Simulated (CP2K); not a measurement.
**CH3F3Si (methyltrifluorosilane): wB97X/6-31G(d) (spherical functions)**

What is the energy change on altering one bond length of CH3F3Si (methyltrifluorosilane) at wB97X/6-31G* (spherical functions)? 

Program for the calculation: CP2K 2026.2.

1 further run of the same task is left out (set aside as unsound or not needed).

## (1) Starting point

The species is CH3F3Si (8 atoms), meant as a singlet with charge 0. As SMILES, `C[Si](F)(F)F`. The shape is that of a PBE0-D4/def2-TZVP optimisation.

Bond lengths: C1–Si2 1.828 Å, Si2–F3 1.579 Å, Si2–F4 1.579 Å, Si2–F5 1.579 Å, C1–H6 1.092 Å, C1–H7 1.092 Å, C1–H8 1.092 Å. Some angles: C1–Si2–F3 111.8°, C1–Si2–F4 111.8°, C1–Si2–F5 111.8°, F3–Si2–F4 107.1°, F3–Si2–F5 107.1°, F4–Si2–F5 107.1°, Si2–C1–H6 110.5°, Si2–C1–H7 110.5°, Si2–C1–H8 110.5°, H6–C1–H7 108.4°.

## (2) A single-point energy at wB97X/6-31G(d) (spherical functions)

The input, run.inp:

```
&global
  project_name run
  run_type ENERGY
  print_level MEDIUM
&end
&force_eval
  method QUICKSTEP
  &dft
    basis_set_file_name ./6_31gs.basis
    potential_file_name POTENTIAL
    &qs
      method GAPW
      eps_default 1.0E-10
    &end
    &mgrid
      cutoff 280
      rel_cutoff 50
      ngrids 4
    &end
    &poisson
      periodic NONE
      poisson_solver MULTIPOLE
    &end
    &scf
      scf_guess ATOMIC
      eps_scf 1.0E-07
      max_scf 100
      added_mos 5
      &diagonalization
        algorithm STANDARD
      &end
      &mixing
        method DIRECT_P_MIXING
        alpha 0.4
      &end
    &end
    &xc
      &xc_functional
        &hyb_gga_xc_wb97x
        &end
      &end
      &hf
        fraction 1.0
        &screening
          eps_schwarz 1.0E-10
        &end
        &interaction_potential
          potential_type MIX_CL
          scale_coulomb 0.157706
          scale_longrange 0.842294
          omega 0.3
        &end
        &memory
          max_memory 1050
        &end
      &end
    &end
    &print
      &moments
        periodic F
        reference COM
        max_moment 1
      &end
      &mo ON
        energies T
        occupation_numbers T
        ndigits 6
        &each
          qs_scf 0
        &end
        add_last NUMERIC
      &end
      &lowdin ON
      &end
      &hirshfeld OFF
      &end
      &mo_molden ON
        ndigits 8
      &end
    &end
  &end
  &subsys
    &cell
      abc 10.6 9.9 10.5
      periodic NONE
    &end
    &coord
      C      4.342900     4.551900     5.970150
      Si     5.851000     4.876100     4.989750
      F      7.121600     4.187400     5.625350
      F      5.717600     4.331600     3.513750
      F      6.162200     6.420600     4.888350
      H      4.146000     3.479400     6.025650
      H      4.457900     4.934500     6.986250
      H      3.478400     5.038300     5.514050
    &end
    &kind C
      basis_set 6-31Gs
      potential ALL
      lebedev_grid 194
      radial_grid 100
    &end
    &kind Si
      basis_set 6-31Gs
      potential ALL
      lebedev_grid 194
      radial_grid 100
    &end
    &kind F
      basis_set 6-31Gs
      potential ALL
      lebedev_grid 194
      radial_grid 100
    &end
    &kind H
      basis_set 6-31Gs
      potential ALL
      lebedev_grid 194
      radial_grid 100
    &end
  &end
&end
```

Launch:

```
$ OMP_NUM_THREADS=1 cp2k.psmp run.inp > run.out
```

Output:

```text
CP2K| version string:                                       CP2K version 2026.2
[...]
 GLOBAL| Method name                                                        CP2K
[...]
 GLOBAL| Run type                                                         ENERGY
[...]
 DFT| Spin restricted Kohn-Sham (RKS) calculation                            RKS
 DFT| Multiplicity                                                             1
[...]
 DFT| Charge                                                                   0
[...]
 FUNCTIONAL| HYB_GGA_XC_WB97X:
[...]
 QS| Method:                                                                GAPW
[...]
 QS| Density cutoff [a.u.]:                                                140.0
[...]
 QS| Relative density cutoff [a.u.]:                                        25.0
[...]
                             - Atoms:                                          8
[...]
                             - Spherical basis functions:                     80
[...]
 Number of electrons:                                                         50
[...]
     1 P_Mix/Diag. 0.40E+00    4.9     0.58947664      -629.5483656603 -6.30E+02
[...]
    15 DIIS/Diag.  0.22E-06    1.1     0.00000007      -629.0382697074 -5.68E-13
  *** SCF run converged in    15 steps ***
[...]
  Overlap energy of the core charge distribution:               0.00000269013624
  Self energy of the core charge distribution:               -472.69474479478146
  Core Hamiltonian energy:                                   -181.30407936658059
  Hartree energy:                                             106.53256984147906
  Exchange-correlation energy:                                -12.15104008894637
  Hartree-Fock Exchange energy:                               -15.77592549402155
[...]
                     Mulliken Population Analysis
 #  Atom  Element  Kind  Atomic population                           Net charge
       1     C        1          6.776674                             -0.776674
       2     Si       2         12.691711                              1.308289
       3     F        3          9.389117                             -0.389117
       4     F        3          9.389072                             -0.389072
       5     F        3          9.389106                             -0.389106
       6     H        4          0.788284                              0.211716
       7     H        4          0.788047                              0.211953
       8     H        4          0.787989                              0.212011
 # Total charge                             50.000000                 -0.000000
[...]
  Dipole moment [Debye]
    X= -0.1920405E+01 Y= -0.4122797E+00 Z=  0.1248308E+01  Total=      2.3272739
 ENERGY| Total FORCE_EVAL ( QS ) energy [hartree]           -629.038269707443192
[...]
```

Run time: 21 s. Hardware: 1 thread of Arm Neoverse V1, shared host; peak memory 0.61 GiB.

## (3) The distorted shape at the same level

The input, molecule.xyz:

```xyz
8

C     -1.821778     0.368259     0.015521
Si    -0.313678     0.692459    -0.964879
F      1.973400    -0.547200     0.179200
F     -0.447078     0.147959    -2.440879
F     -0.002478     2.236959    -1.066279
H     -2.018678    -0.704241     0.071021
H     -1.706778     0.750859     1.031621
H     -2.686278     0.854659    -0.440579
```

The input, gas.inp:

```
&FORCE_EVAL
  METHOD QUICKSTEP
  &DFT
    BASIS_SET_FILE_NAME ./6_31gs.basis
    POTENTIAL_FILE_NAME POTENTIAL
    CHARGE 0
    MULTIPLICITY 1
    &QS
      METHOD GAPW
      EPS_DEFAULT 1.0E-10
    &END QS
    &MGRID
      CUTOFF 280
      REL_CUTOFF 50
      NGRIDS 4
    &END MGRID
    &POISSON
      PERIODIC NONE
      POISSON_SOLVER MULTIPOLE
    &END POISSON
    &SCF
      SCF_GUESS ATOMIC
      EPS_SCF 1.0E-07
      MAX_SCF 100
      ADDED_MOS 5
      &DIAGONALIZATION
        ALGORITHM STANDARD
      &END DIAGONALIZATION
      &MIXING
        METHOD DIRECT_P_MIXING
        ALPHA 0.4
      &END MIXING
    &END SCF
    &XC
      &XC_FUNCTIONAL
        &HYB_GGA_XC_WB97X
        &END HYB_GGA_XC_WB97X
      &END XC_FUNCTIONAL
      &HF
        FRACTION 1.0
        &SCREENING
          EPS_SCHWARZ 1.0E-10
          SCREEN_ON_INITIAL_P F
        &END SCREENING
        &INTERACTION_POTENTIAL
          POTENTIAL_TYPE MIX_CL
          SCALE_COULOMB 0.157706
          SCALE_LONGRANGE 0.842294
          OMEGA 0.3
        &END INTERACTION_POTENTIAL
        &MEMORY
          MAX_MEMORY 1050
        &END MEMORY
      &END HF
    &END XC
    &PRINT
      &MOMENTS
        PERIODIC F
        REFERENCE COM
        MAX_MOMENT 1
      &END MOMENTS
      &MO ON
        ENERGIES T
        OCCUPATION_NUMBERS T
        NDIGITS 6
        &EACH
          QS_SCF 0
        &END EACH
        ADD_LAST NUMERIC
      &END MO
      &LOWDIN ON
      &END LOWDIN
      &HIRSHFELD OFF
      &END HIRSHFELD
    &END PRINT
  &END DFT
  &SUBSYS
    &CELL
      ABC [angstrom] 11.7 9.9 10.5
      PERIODIC NONE
    &END CELL
    &TOPOLOGY
      COORD_FILE_NAME molecule.xyz
      COORD_FILE_FORMAT XYZ
      &CENTER_COORDINATES
      &END CENTER_COORDINATES
    &END TOPOLOGY
    &KIND C
      BASIS_SET 6-31Gs
      POTENTIAL ALL
      LEBEDEV_GRID 194
      RADIAL_GRID 100
    &END KIND
    &KIND Si
      BASIS_SET 6-31Gs
      POTENTIAL ALL
      LEBEDEV_GRID 194
      RADIAL_GRID 100
    &END KIND
    &KIND F
      BASIS_SET 6-31Gs
      POTENTIAL ALL
      LEBEDEV_GRID 194
      RADIAL_GRID 100
    &END KIND
    &KIND H
      BASIS_SET 6-31Gs
      POTENTIAL ALL
      LEBEDEV_GRID 194
      RADIAL_GRID 100
    &END KIND
  &END SUBSYS
&END FORCE_EVAL
&GLOBAL
  PROJECT gas
  RUN_TYPE ENERGY
  PRINT_LEVEL MEDIUM
&END GLOBAL
```

Launch:

```
$ OMP_NUM_THREADS=1 cp2k.psmp -i gas.inp > gas.out 2>&1
```

Output:

```text
CP2K| version string:                                       CP2K version 2026.2
[...]
 GLOBAL| Method name                                                        CP2K
[...]
 GLOBAL| Run type                                                         ENERGY
[...]
 DFT| Spin restricted Kohn-Sham (RKS) calculation                            RKS
 DFT| Multiplicity                                                             1
[...]
 DFT| Charge                                                                   0
[...]
 FUNCTIONAL| HYB_GGA_XC_WB97X:
[...]
 QS| Method:                                                                GAPW
[...]
 QS| Density cutoff [a.u.]:                                                140.0
[...]
 QS| Relative density cutoff [a.u.]:                                        25.0
[...]
                             - Atoms:                                          8
[...]
                             - Spherical basis functions:                     80
[...]
 Number of electrons:                                                         50
[...]
     1 P_Mix/Diag. 0.40E+00    4.7     0.53923543      -629.0553747564 -6.29E+02
[...]
    22 DIIS/Diag.  0.91E-07    1.1     0.00000006      -628.8264726140 -3.41E-13
  *** SCF run converged in    22 steps ***
[...]
  Overlap energy of the core charge distribution:               0.00000263714528
  Self energy of the core charge distribution:               -472.69474479478146
  Core Hamiltonian energy:                                   -181.78495715686603
  Hartree energy:                                             107.23017986576008
  Exchange-correlation energy:                                -12.06202094319262
  Hartree-Fock Exchange energy:                               -15.71209349220422
[...]
                     Mulliken Population Analysis
 #  Atom  Element  Kind  Atomic population                           Net charge
       1     C        1          6.763681                             -0.763681
       2     Si       2         12.802108                              1.197892
       3     F        3          9.468950                             -0.468950
       4     F        3          9.349585                             -0.349585
       5     F        3          9.349538                             -0.349538
       6     H        4          0.754651                              0.245349
       7     H        4          0.754101                              0.245899
       8     H        4          0.757386                              0.242614
 # Total charge                             50.000000                  0.000000
[...]
  Dipole moment [Debye]
    X= -0.6192478E+01 Y=  0.1615575E+01 Z= -0.4478965E+00  Total=      6.4154092
 ENERGY| Total FORCE_EVAL ( QS ) energy [hartree]           -628.826472613993701
[...]
```

Run time: 30 s. Hardware: 1 thread of Arm Neoverse V1, shared host; peak memory 0.65 GiB.

## (4) What came out

At wB97X/6-31G* (spherical functions):

| quantity | value |
| --- | --- |
| first shape: total energy | -629.03827 Eh |
| first shape: dipole moment | 2.33 D |
| first shape: HOMO energy | -12.67 eV |
| first shape: LUMO energy | 3.98 eV |
| first shape: HOMO–LUMO gap | 16.65 eV |
| distorted shape: total energy | -628.82647 Eh |
| distorted shape: dipole moment | 6.42 D |
| distorted shape: HOMO energy | -9.82 eV |
| distorted shape: LUMO energy | -1.37 eV |
| distorted shape: HOMO–LUMO gap | 8.45 eV |
| energy change with the Si2–F3 bond stretched from 1.579 to 2.842 Å | 5.763 eV |

In words: With the Si2–F3 bond stretched from 1.579 to 2.842 Å the energy rises by 5.76 eV (133 kcal/mol). The first shape isn't relaxed at this level, so the change isn't measured from a minimum. A restricted reference can't describe the breaking bond well at this length.
